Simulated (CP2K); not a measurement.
# AgH (SMILES [AgH]) at PBE-QIDH/ccGRB-D (density fitting, core potential, ngrids 5, ri svd yes, wfc cutoff 200 Ry)

What is the vertical ionisation energy of AgH at PBE-QIDH/ccGRB-D (density fitting, core potential, ngrids 5, ri svd yes, wfc cutoff 200 Ry)? 

The results are computed with CP2K 2026.2.

3 further runs of the same task are left out: 1 that didn't finish, 2 set aside as unsound or not needed.

## Step 1: The structure to begin with

The species is AgH (2 atoms), meant as a singlet with charge 0. As SMILES, `[AgH]`. Geometry: the measured bond length.

Bond lengths: Ag1–H2 1.618 Å.

## Step 2: A single-point energy at PBE-QIDH/ccGRB-D (density fitting, core potential, ngrids 5, ri svd yes, wfc cutoff 200 Ry)

Contents of molecule.xyz:

```xyz
2

Ag     0.000000     0.000000     0.000000
H      0.000000     0.000000     1.618100
```

Contents of calc.inp:

```
&FORCE_EVAL
    METHOD QUICKSTEP
    &DFT
        BASIS_SET_FILE_NAME BASIS_ccGRB_UZH
        POTENTIAL_FILE_NAME POTENTIAL_UZH
        AUTO_BASIS RI_AUX LARGE
        CHARGE 0
        MULTIPLICITY 1
        &QS
            METHOD GPW
            EPS_DEFAULT 1.0E-10
        &END QS
        &MGRID
            CUTOFF 280
            REL_CUTOFF 40
            NGRIDS 5
        &END MGRID
        &POISSON
            PERIODIC NONE
            POISSON_SOLVER MULTIPOLE
        &END POISSON
        &SCF
            SCF_GUESS ATOMIC
            EPS_SCF 1.0E-06
            MAX_SCF 50
            &OT ON
                MINIMIZER DIIS
                PRECONDITIONER FULL_SINGLE_INVERSE
            &END OT
            &OUTER_SCF
                EPS_SCF 1.0E-06
                MAX_SCF 8
            &END OUTER_SCF
        &END SCF
        &XC
            &XC_FUNCTIONAL
                &GGA_X_PBE
                    SCALE 0.306639
                &END GGA_X_PBE
                &GGA_C_PBE
                    SCALE 0.666667
                &END GGA_C_PBE
            &END XC_FUNCTIONAL
            &HF
                FRACTION 0.693361
                &SCREENING
                    EPS_SCHWARZ 1.0E-09
                    SCREEN_ON_INITIAL_P F
                &END SCREENING
                &INTERACTION_POTENTIAL
                    POTENTIAL_TYPE COULOMB
                &END INTERACTION_POTENTIAL
                &MEMORY
                    MAX_MEMORY 1050
                &END MEMORY
            &END HF
            &WF_CORRELATION
                &RI_MP2
                &END RI_MP2
                SCALE_S 0.333333
                SCALE_T 0.333333
                MEMORY 900
                &INTEGRALS
                    ERI_METHOD GPW
                    &WFC_GPW
                        CUTOFF 200
                        REL_CUTOFF 35
                    &END WFC_GPW
                &END INTEGRALS
                &RI
                    DO_SVD T
                    EPS_SVD 1.0E-8
                &END RI
            &END WF_CORRELATION
        &END XC
        &PRINT
            &MOMENTS
                PERIODIC F
                REFERENCE COM
                MAX_MOMENT 1
            &END MOMENTS
            &MO_CUBES
                NLUMO 5
                NHOMO -1
                WRITE_CUBE F
            &END MO_CUBES
            &HIRSHFELD OFF
            &END HIRSHFELD
        &END PRINT
    &END DFT
    &SUBSYS
        &CELL
            ABC [angstrom] 7 7 8.6
            PERIODIC NONE
        &END CELL
        &TOPOLOGY
            COORD_FILE_NAME molecule.xyz
            COORD_FILE_FORMAT XYZ
            &CENTER_COORDINATES
            &END CENTER_COORDINATES
        &END TOPOLOGY
        &KIND Ag
            BASIS_SET ccGRB-D-q11
            POTENTIAL GTH-PBE0-q11
        &END KIND
        &KIND H
            BASIS_SET ccGRB-D-q1
            POTENTIAL GTH-PBE0-q1
        &END KIND
    &END SUBSYS
&END FORCE_EVAL
&GLOBAL
    PROJECT calc
    RUN_TYPE ENERGY
    PRINT_LEVEL MEDIUM
&END GLOBAL
```

Launch:

```bash
$ OMP_NUM_THREADS=1 cp2k.psmp calc.inp > calc.out
```

Log:

```text
CP2K| version string:                                       CP2K version 2026.2
[...]
 GLOBAL| Method name                                                        CP2K
[...]
 GLOBAL| Run type                                                         ENERGY
[...]
 DFT| Spin restricted Kohn-Sham (RKS) calculation                            RKS
 DFT| Multiplicity                                                             1
[...]
 DFT| Charge                                                                   0
[...]
 FUNCTIONAL| GGA_X_PBE:
[...]
 FUNCTIONAL| GGA_C_PBE:
[...]
 QS| Method:                                                                 GPW
[...]
 QS| Density cutoff [a.u.]:                                                140.0
[...]
 QS| Relative density cutoff [a.u.]:                                        20.0
[...]
                             - Atoms:                                          2
[...]
                             - Spherical basis functions:                     27
[...]
 Number of electrons:                                                         12
[...]
     1 OT DIIS     0.80E-01    1.2     0.19175728       -36.6361279330 -3.66E+01
[...]
    25 OT DIIS     0.80E-01    0.3     0.00000071       -37.3664477771 -7.83E-11
  *** SCF run converged in    25 steps ***
[...]
  Overlap energy of the core charge distribution:               0.00000153617750
  Self energy of the core charge distribution:                -61.23616193879761
  Core Hamiltonian energy:                                     20.53104586274494
  Hartree energy:                                               8.54830176824511
  Exchange-correlation energy:                                 -2.04481971733706
  Hartree-Fock Exchange energy:                                -3.16481528818143
  Total energy:                                               -37.36644777714855
[...]
                     Mulliken Population Analysis
 #  Atom  Element  Kind  Atomic population                           Net charge
       1     Ag       1         11.107120                             -0.107120
       2     H        2          0.892880                              0.107120
 # Total charge                             12.000000                  0.000000
[...]
  Dipole moment [Debye]
    X= -0.2819911E-04 Y= -0.7312478E-05 Z= -0.3373335E+01  Total=      3.3733354
[...]
 HOMO - LUMO gap [eV] :    7.393954
[...]
 ENERGY| Total FORCE_EVAL ( QS ) energy [hartree]            -37.439820897209998
[...]
```

Run time: 26 s. Hardware: 1 thread of Arm Neoverse V1, shared host; peak memory 0.36 GiB.

## Step 3: The doublet cation at the same level

molecule.xyz is that of step 2.

Contents of run.inp:

```
&FORCE_EVAL
  METHOD Quickstep
  &DFT
    BASIS_SET_FILE_NAME BASIS_ccGRB_UZH
    POTENTIAL_FILE_NAME POTENTIAL_UZH
    AUTO_BASIS RI_AUX LARGE
    CHARGE 1
    MULTIPLICITY 2
    LSD T
    &QS
      METHOD GPW
      EPS_DEFAULT 1.0E-10
    &END
    # real-space grids
    &MGRID
      CUTOFF 280
      REL_CUTOFF 40
      NGRIDS 5
    &END
    # cluster boundary conditions
    &POISSON
      PERIODIC NONE
      POISSON_SOLVER MULTIPOLE
    &END
    &SCF
      SCF_GUESS ATOMIC
      EPS_SCF 1.0E-06
      MAX_SCF 30
      &OT
        MINIMIZER CG
        PRECONDITIONER FULL_SINGLE_INVERSE
      &END
      &OUTER_SCF
        EPS_SCF 1.0E-06
        MAX_SCF 8
      &END
    &END
    # functional
    &XC
      &XC_FUNCTIONAL
        &GGA_X_PBE
          SCALE 0.306639
        &END
        &GGA_C_PBE
          SCALE 0.666667
        &END
      &END
      # exact exchange
      &HF
        FRACTION 0.693361
        &SCREENING
          EPS_SCHWARZ 1.0E-09
        &END
        &MEMORY
          MAX_MEMORY 1050
        &END
      &END
      # correlation from orbitals
      &WF_CORRELATION
        &RI_MP2
        &END
        SCALE_S 0.333333
        SCALE_T 0.333333
        MEMORY 900
        &INTEGRALS
          ERI_METHOD GPW
          &WFC_GPW
            CUTOFF 200
            REL_CUTOFF 35
          &END
        &END
        &RI
          DO_SVD T
          EPS_SVD 1.0E-8
        &END
      &END
    &END
    # extra output
    &PRINT
      &MOMENTS
        PERIODIC F
        REFERENCE COM
        MAX_MOMENT 1
      &END
      &MO_CUBES
        NLUMO 3
        NHOMO -1
        WRITE_CUBE F
      &END
      &HIRSHFELD OFF
      &END
    &END
  &END
  # atoms, cell and kinds
  &SUBSYS
    &CELL
      ABC 7 7 8.6
      PERIODIC NONE
    &END
    &TOPOLOGY
      COORD_FILE_NAME molecule.xyz
      COORD_FILE_FORMAT XYZ
      &CENTER_COORDINATES
      &END
    &END
    &KIND Ag
      BASIS_SET ccGRB-D-q11
      POTENTIAL GTH-PBE0-q11
    &END
    &KIND H
      BASIS_SET ccGRB-D-q1
      POTENTIAL GTH-PBE0-q1
    &END
  &END
&END

&GLOBAL
  PROJECT run
  RUN_TYPE ENERGY
  PRINT_LEVEL MEDIUM
&END
```

Launch:

```bash
$ OMP_NUM_THREADS=1 cp2k.psmp -i run.inp -o run.out
```

Log:

```text
CP2K| version string:                                       CP2K version 2026.2
[...]
 GLOBAL| Method name                                                        CP2K
[...]
 GLOBAL| Run type                                                         ENERGY
[...]
 DFT| Spin unrestricted (spin-polarized) Kohn-Sham calculation               UKS
 DFT| Multiplicity                                                             2
[...]
 DFT| Charge                                                                   1
[...]
 FUNCTIONAL| GGA_X_PBE:
[...]
 FUNCTIONAL| GGA_C_PBE:
[...]
 QS| Method:                                                                 GPW
[...]
 QS| Density cutoff [a.u.]:                                                140.0
[...]
 QS| Relative density cutoff [a.u.]:                                        20.0
[...]
                             - Atoms:                                          2
[...]
                             - Spherical basis functions:                     27
[...]
 Number of electrons:                                                          6
[...]
     1 OT CG       0.80E-01    1.4     0.12266805       -35.9523507785 -3.60E+01
[...]
    25 OT CG       0.57E+00    0.6     0.00000096       -37.0482000673 -3.22E-10
  *** SCF run converged in    25 steps ***
[...]
  Overlap energy of the core charge distribution:               0.00000153617750
  Self energy of the core charge distribution:                -61.23616193879761
  Core Hamiltonian energy:                                     20.36323732813023
  Hartree energy:                                               8.81395599746798
  Exchange-correlation energy:                                 -1.95955680487244
  Hartree-Fock Exchange energy:                                -3.02967618538942
  Total energy:                                               -37.04820006728377
[...]
                     Mulliken Population Analysis
 #  Atom  Element  Kind  Atomic population (alpha,beta) Net charge  Spin moment
       1     Ag       1         5.425771     4.814715     0.759514     0.611056
       2     H        2         0.574229     0.185285     0.240486     0.388944
 # Total charge and spin        6.000000     5.000000     1.000000     1.000000
[...]
  Dipole moment [Debye]
    X= -0.1141253E-04 Y= -0.1516062E-05 Z= -0.6568742E+00  Total=      0.6568742
[...]
 HOMO - LUMO gap [eV] :   10.060483
[...]
 ENERGY| Total FORCE_EVAL ( QS ) energy [hartree]            -37.111390748573484
[...]
```

It took 40 s on 1 thread of Arm Neoverse V1, shared host; peak memory 0.41 GiB.

## Step 4: Outcome

At PBE-QIDH/ccGRB-D (density fitting, core potential, ngrids 5, ri svd yes, wfc cutoff 200 Ry):

| quantity | value |
| --- | --- |
| singlet AgH: total energy | -37.43982 Eh |
| singlet AgH: dipole moment (SCF part) | 3.37 D |
| singlet AgH: HOMO energy (SCF part's orbitals) | -8.08 eV |
| singlet AgH: LUMO energy (SCF part's orbitals) | -0.69 eV |
| singlet AgH: HOMO–LUMO gap (SCF part's orbitals) | 7.39 eV |
| doublet cation: total energy | -37.11139 Eh |
| doublet cation: HOMO energy (SCF part's orbitals) (highest over α and β) | -17.23 eV |
| doublet cation: LUMO energy (SCF part's orbitals) (lowest over α and β) | -9.32 eV |
| doublet cation: ⟨S²⟩ | 0.770 |
| vertical ionisation energy (to the doublet cation) | 8.937 eV |

What this shows: The vertical ionisation energy comes to 8.94 eV (206 kcal/mol). −ε(HOMO) before ionisation, 8.08 eV, is 0.85 eV below this ionisation energy.
